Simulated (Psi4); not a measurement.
# C2H3Sn (SMILES C#[C][SnH2]) at 3 levels

We compute a comparison of 3 runs (U-r2SCAN/STO-3G, U-mPW1K/3-21G, UB3LYP/def2-SVPD) of C2H3Sn. 

The results are computed with Psi4 1.11.

2 further runs of the same task are left out: 1 that didn't finish, 1 set aside as unsound or not needed.

## 1. The system as given

C2H3Sn: 6 atoms, total charge 0, spin state doublet. SMILES: `C#[C][SnH2]`. Geometry: relaxed at PBE0-D4/def2-TZVP.

Bond lengths: C1–C2 1.209 Å, C2–Sn3 2.081 Å, C1–H4 1.066 Å, Sn3–H5 1.714 Å, Sn3–H6 1.714 Å. Angles: C1–C2–Sn3 174.3°, C2–C1–H4 178.8°, C2–Sn3–H5 107.8°, C2–Sn3–H6 107.8°, H5–Sn3–H6 111.7°.

## 2. A single-point energy at U-r2SCAN/STO-3G (run 1)

Input file input.in:

```
memory 1.6 GB

molecule {
  0 2
  C     -0.393100    -1.830000    -0.172100
  C     -0.048400    -0.680100    -0.027600
  Sn     0.721100     1.225200     0.300000
  H     -0.716000    -2.837100    -0.307900
  H      0.813900     2.019800    -1.216100
  H     -0.335600     2.038000     1.377700
  units angstrom
  symmetry c1
  no_reorient
  no_com
}

set globals {
  basis STO-3G
  reference uks
  puream true
  e_convergence 1e-09
  d_convergence 1e-08
  scf_type pk
  dft_radial_points 99
  dft_spherical_points 590
  maxiter 200
}

e, wfn = energy("r2scan", return_wfn=True)
print_variables()
```

Command:

```
$ psi4 -i input.in -o input.out -n 1
```

input.out:

```text
[...]
  Running in c1 symmetry.
[...]
  Nuclear repulsion =  185.664933599215829
[...]
  Multiplicity = 2
[...]
  Nalpha       = 33
  Nbeta        = 32
[...]
    Number of basis functions: 40
[...]
   @UKS iter   1: -6042.13956973674976   -2.58969e+00   1.25935e-02 ADIIS/DIIS
[...]
   @UKS iter  14: -6042.42655355371517   -3.63798e-12   5.33044e-09 DIIS
[...]
   @S^2 Observed:                7.545663371E-01
[...]
    Orbital Energies [Eh]
    ---------------------
    Alpha Occupied:
       1A   -1018.448901     2A   -148.833377     3A   -141.480443
       4A   -141.480073     5A   -141.479868     6A    -27.431586
       7A    -24.735008     8A    -24.733965     9A    -24.733276
      10A    -16.805548    11A    -16.805374    12A    -16.804826
      13A    -16.804025    14A    -16.803954    15A     -9.783094
      16A     -9.755676    17A     -3.994843    18A     -2.879576
      19A     -2.878205    20A     -2.876409    21A     -0.625364
      22A     -0.497700    23A     -0.487447    24A     -0.476411
      25A     -0.468802    26A     -0.468503    27A     -0.439394
      28A     -0.365523    29A     -0.248296    30A     -0.240372
      31A     -0.179866    32A     -0.163651    33A     -0.099690
[...]
  @UKS Final Energy: -6042.42655355371517
   => Energetics <=
    Nuclear Repulsion Energy =            185.6649335992158285
    One-Electron Energy =               -8720.8669796447466069
    Two-Electron Energy =                2666.4351946084166229
    DFT Exchange-Correlation Energy =    -173.6597021166012098
    Empirical Dispersion Energy =           0.0000000000000000
    VV10 Nonlocal Energy =                  0.0000000000000000
    Total Energy =                      -6042.4265535537151663
[...]
 Multipole Moments:
 ------------------------------------------------------------------------------------
     Multipole            Electronic (a.u.)      Nuclear  (a.u.)        Total (a.u.)
 ------------------------------------------------------------------------------------
 L = 1.  Multiply by 2.5417464519 to convert [e a0] to [Debye]
 Dipole X            :        -62.2999167           62.6790030            0.3790863
 Dipole Y            :        -89.2986653           89.6110018            0.3123366
 Dipole Z            :        -25.6393307           25.8051551            0.1658244
 Magnitude           :                                                    0.5184190
[...]
```

Wall time 23 s (1 thread of AMD EPYC 7B13 (Zen 3), shared host); peak memory 0.8 GiB.

## 3. The charge distribution at U-mPW1K/3-21G (DKH3) (run 2)

Input file c2h3sn.json:

```json
{
  "schema_name": "qcschema_input",
  "schema_version": 1,
  "molecule": {
    "schema_name": "qcschema_molecule",
    "schema_version": 2,
    "symbols": ["C", "C", "Sn", "H", "H", "H"],
    "geometry": [-0.74285134, -3.45819881, -0.32522187, -0.09146274, -1.28520274, -0.05215644, 1.36268151, 2.31529245, 0.56691784, -1.35304391, -5.36134199, -0.58184667, 1.53804809, 3.81686883, -2.29809594, -0.63419209, 3.85126184, 2.60347568],
    "molecular_charge": 0,
    "molecular_multiplicity": 2
  },
  "driver": "energy",
  "model": {
    "method": "mpw1k",
    "basis": "3-21G"
  },
  "keywords": {
    "reference": "uks",
    "scf_type": "pk",
    "relativistic": "dkh",
    "dkh_order": 3,
    "scf_properties": ["MBIS_CHARGES", "LOWDIN_CHARGES"]
  }
}
```

Command:

```
$ psi4 --qcschema c2h3sn.json -n 1 --memory 1600MB
```

stdout:

```text
[...]
  Running in c1 symmetry.
[...]
  Nuclear repulsion =  185.664933554327632
[...]
  Multiplicity = 2
[...]
  Nalpha       = 33
  Nbeta        = 32
[...]
    Number of basis functions: 57
[...]
   @UKS iter   1: -6178.20803932600757   -4.18571e+00   1.23233e-02 DIIS/ADIIS
[...]
   @UKS iter  10: -6178.49689923869937   -7.27350e-08   6.59608e-07 DIIS
[...]
   @S^2 Observed:                7.537293380E-01
[...]
    Orbital Energies [Eh]
    ---------------------
    Alpha Occupied:
       1A   -1049.712650     2A   -160.920598     3A   -146.230932
       4A   -146.230404     5A   -146.229817     6A    -31.768582
       7A    -26.459948     8A    -26.457991     9A    -26.457281
      10A    -18.283265    11A    -18.281752    12A    -18.281001
      13A    -18.280270    14A    -18.280094    15A    -10.436488
      16A    -10.432474    17A     -5.298134    18A     -3.604295
      19A     -3.601227    20A     -3.600693    21A     -1.187239
      22A     -1.186614    23A     -1.184641    24A     -1.182302
      25A     -1.181317    26A     -0.841133    27A     -0.618642
      28A     -0.572229    29A     -0.417176    30A     -0.389892
      31A     -0.343568    32A     -0.327916    33A     -0.249784
[...]
  @UKS Final Energy: -6178.49689923869937
   => Energetics <=
    Nuclear Repulsion Energy =            185.6649335543276322
    One-Electron Energy =               -8860.8964461906452925
    Two-Electron Energy =                2598.0708167008356213
    DFT Exchange-Correlation Energy =    -101.3362033032172462
    Empirical Dispersion Energy =           0.0000000000000000
    VV10 Nonlocal Energy =                  0.0000000000000000
    Total Energy =                      -6178.4968992386984610
[...]
 Multipole Moments:
 ------------------------------------------------------------------------------------
     Multipole            Electronic (a.u.)      Nuclear  (a.u.)        Total (a.u.)
 ------------------------------------------------------------------------------------
 L = 1.  Multiply by 2.5417464519 to convert [e a0] to [Debye]
 Dipole X            :          5.1798251           -4.9746767            0.2051483
 Dipole Y            :          9.0775633           -9.0499314            0.0276319
 Dipole Z            :          2.2309806           -2.1401935            0.0907871
 Magnitude           :                                                    0.2260346
[...]
```

The result, in JSON:

```text
{
 "driver": "energy",
 "model": {
  "method": "mpw1k",
  "basis": "3-21G"
 },
 "success": true,
 "return_result": -6178.496899238699,
 "properties": {
  "calcinfo_nbasis": 57,
  "calcinfo_nmo": 57,
  "calcinfo_nalpha": 33,
  "calcinfo_nbeta": 32,
  "calcinfo_natom": 6,
  "nuclear_repulsion_energy": 185.66493355432766,
  "return_energy": -6178.496899238699,
  "scf_one_electron_energy": -8860.896446190645,
  "scf_two_electron_energy": 2598.0708167008356,
  "scf_xc_energy": -101.33620330321725,
  "scf_dipole_moment": [0.20514834629482248, 0.02763185540769264, 0.0907871070837385],
  "scf_total_energy": -6178.496899238699,
  "scf_iterations": 10
 }
}
```

Wall time 28 s (1 thread of AMD EPYC 7B13 (Zen 3), shared host); peak memory 0.36 GiB.

Atomic charges (e):

```csv
atom,Löwdin,MBIS
C1,-0.160,-0.156
C2,-0.291,-0.457
Sn3,+0.464,+0.729
H4,+0.149,+0.239
H5,-0.080,-0.177
H6,-0.081,-0.177
```

## 4. Energy and forces at UB3LYP/def2-SVPD (core potential) (run 3)

Input file run.py:

```python
import psi4

psi4.set_memory(1600000000)
psi4.set_num_threads(1)
psi4.core.set_output_file('run.log', False)

m = psi4.geometry("""
0 2
C     -0.393100    -1.830000    -0.172100
C     -0.048400    -0.680100    -0.027600
Sn     0.721100     1.225200     0.300000
H     -0.716000    -2.837100    -0.307900
H      0.813900     2.019800    -1.216100
H     -0.335600     2.038000     1.377700
symmetry c1
no_reorient
no_com
""")

psi4.set_options({
    'basis': 'def2-SVPD',
    'reference': 'uks',
    'puream': True,
    'e_convergence': 1e-09,
    'd_convergence': 1e-08,
    'scf_type': 'pk',
    'dft_radial_points': 99,
    'dft_spherical_points': 590,
    'maxiter': 200,
})

e_tot = psi4.gradient("b3lyp")
print('gradient / Eh bohr^-1')
print(e_tot.np.round(6))
```

Command:

```
$ python run.py
```

run.log:

```text
[...]
    !!!  WARNING: ECP capability is in beta. Please check occupations closely.  !!!
[...]
  Running in c1 symmetry.
[...]
  Nuclear repulsion =   95.194076420151418
[...]
  Multiplicity = 2
[...]
  Nalpha       = 19
  Nbeta        = 18
[...]
    Number of basis functions: 96
[...]
   @UKS iter   1:  -291.82147343061371   -1.04351e+00   8.24659e-03 DIIS/ADIIS
[...]
   @UKS iter  15:  -292.20559777982447   -1.30740e-12   1.51697e-09 DIIS
[...]
   @S^2 Observed:                7.523401049E-01
[...]
    Orbital Energies [Eh]
    ---------------------
    Alpha Occupied:
       1A    -10.196449     2A    -10.185956     3A     -5.112004
       4A     -3.454949     5A     -3.451746     6A     -3.450182
       7A     -1.038597     8A     -1.036349     9A     -1.035711
      10A     -1.032340    11A     -1.031901    12A     -0.741703
      13A     -0.558772    14A     -0.516793    15A     -0.373983
      16A     -0.348264    17A     -0.304492    18A     -0.291153
      19A     -0.219066
    Alpha Virtual:
      20A     -0.011214    21A     -0.007359    22A      0.002434
      23A      0.018151    24A      0.045630    25A      0.046680
[...]
  @UKS Final Energy:  -292.20559777982447
   => Energetics <=
    Nuclear Repulsion Energy =             95.1940764201514185
    One-Electron Energy =                -669.0827291077271184
    Two-Electron Energy =                 305.9735333592554412
    DFT Exchange-Correlation Energy =     -24.2904784515042174
    Empirical Dispersion Energy =           0.0000000000000000
    VV10 Nonlocal Energy =                  0.0000000000000000
    Total Energy =                       -292.2055977798244726
[...]
 Multipole Moments:
 ------------------------------------------------------------------------------------
     Multipole            Electronic (a.u.)      Nuclear  (a.u.)        Total (a.u.)
 ------------------------------------------------------------------------------------
 L = 1.  Multiply by 2.5417464519 to convert [e a0] to [Debye]
 Dipole X            :        -24.3794530           24.5239208            0.1444678
 Dipole Y            :        -24.7794163           24.7828133            0.0033970
 Dipole Z            :         -9.8674026            9.9314557            0.0640530
 Magnitude           :                                                    0.1580673
[...]
  -Total Gradient:
     Atom            X                  Y                   Z
    ------   -----------------  -----------------  -----------------
       1        0.005306721837     0.017826555751     0.002221442604
       2       -0.003629852214    -0.015402853884    -0.001497729035
       3       -0.005869239540    -0.004234766538    -0.002579708154
       4        0.001682374003     0.005474015231     0.000708539558
       5        0.000065754713    -0.001814889398     0.003261532888
       6        0.002444342515    -0.001848359878    -0.002114029477
[...]
```

The script printed:

```text
gradient / Eh bohr^-1
[[ 5.3070e-03  1.7827e-02  2.2210e-03]
 [-3.6300e-03 -1.5403e-02 -1.4980e-03]
 [-5.8690e-03 -4.2350e-03 -2.5800e-03]
 [ 1.6820e-03  5.4740e-03  7.0900e-04]
 [ 6.6000e-05 -1.8150e-03  3.2620e-03]
 [ 2.4440e-03 -1.8480e-03 -2.1140e-03]]
```

Wall time 37 s (1 thread of AMD EPYC 7B13 (Zen 3), shared host); peak memory 0.79 GiB.

## 5. The series

```csv
run,level,task,Cartesian functions,energy (Eh),dipole moment (D),HOMO energy (eV),LUMO energy (eV),wall time
1,U-r2SCAN/STO-3G,energy,no,-6042.426554,1.32,-2.71,-0.36,23 s
2,U-mPW1K/3-21G (DKH3),properties,yes,-6178.496899,0.57,-6.80,-2.52,28 s
3,UB3LYP/def2-SVPD (core potential),gradient,no,-292.205598,0.40,-5.96,-3.64,37 s
```

## 6. Results

```
                                 quantity          value
                      run 3: total energy  -292.20560 Eh
                     run 3: dipole moment         0.40 D
run 3: HOMO energy (highest over α and β)       -5.96 eV
 run 3: LUMO energy (lowest over α and β)       -3.64 eV
                              run 3: ⟨S²⟩          0.752
          run 3: largest force on an atom     0.963 eV/Å
```

The dipole moment (its size) runs from 0.40 D (UB3LYP/def2-SVPD) to 1.32 D (U-r2SCAN/STO-3G). The two ends differ in method and basis and core potential. Totals of different functionals can't be ranked against each other. Some runs of one species differ in core potentials or relativity; totals across that change don't compare. In run 1 the basis is minimal, so the values are rough. In run 1 relativity is left out where basis or elements ask for it. All runs together took 88 s, the longest 37 s.
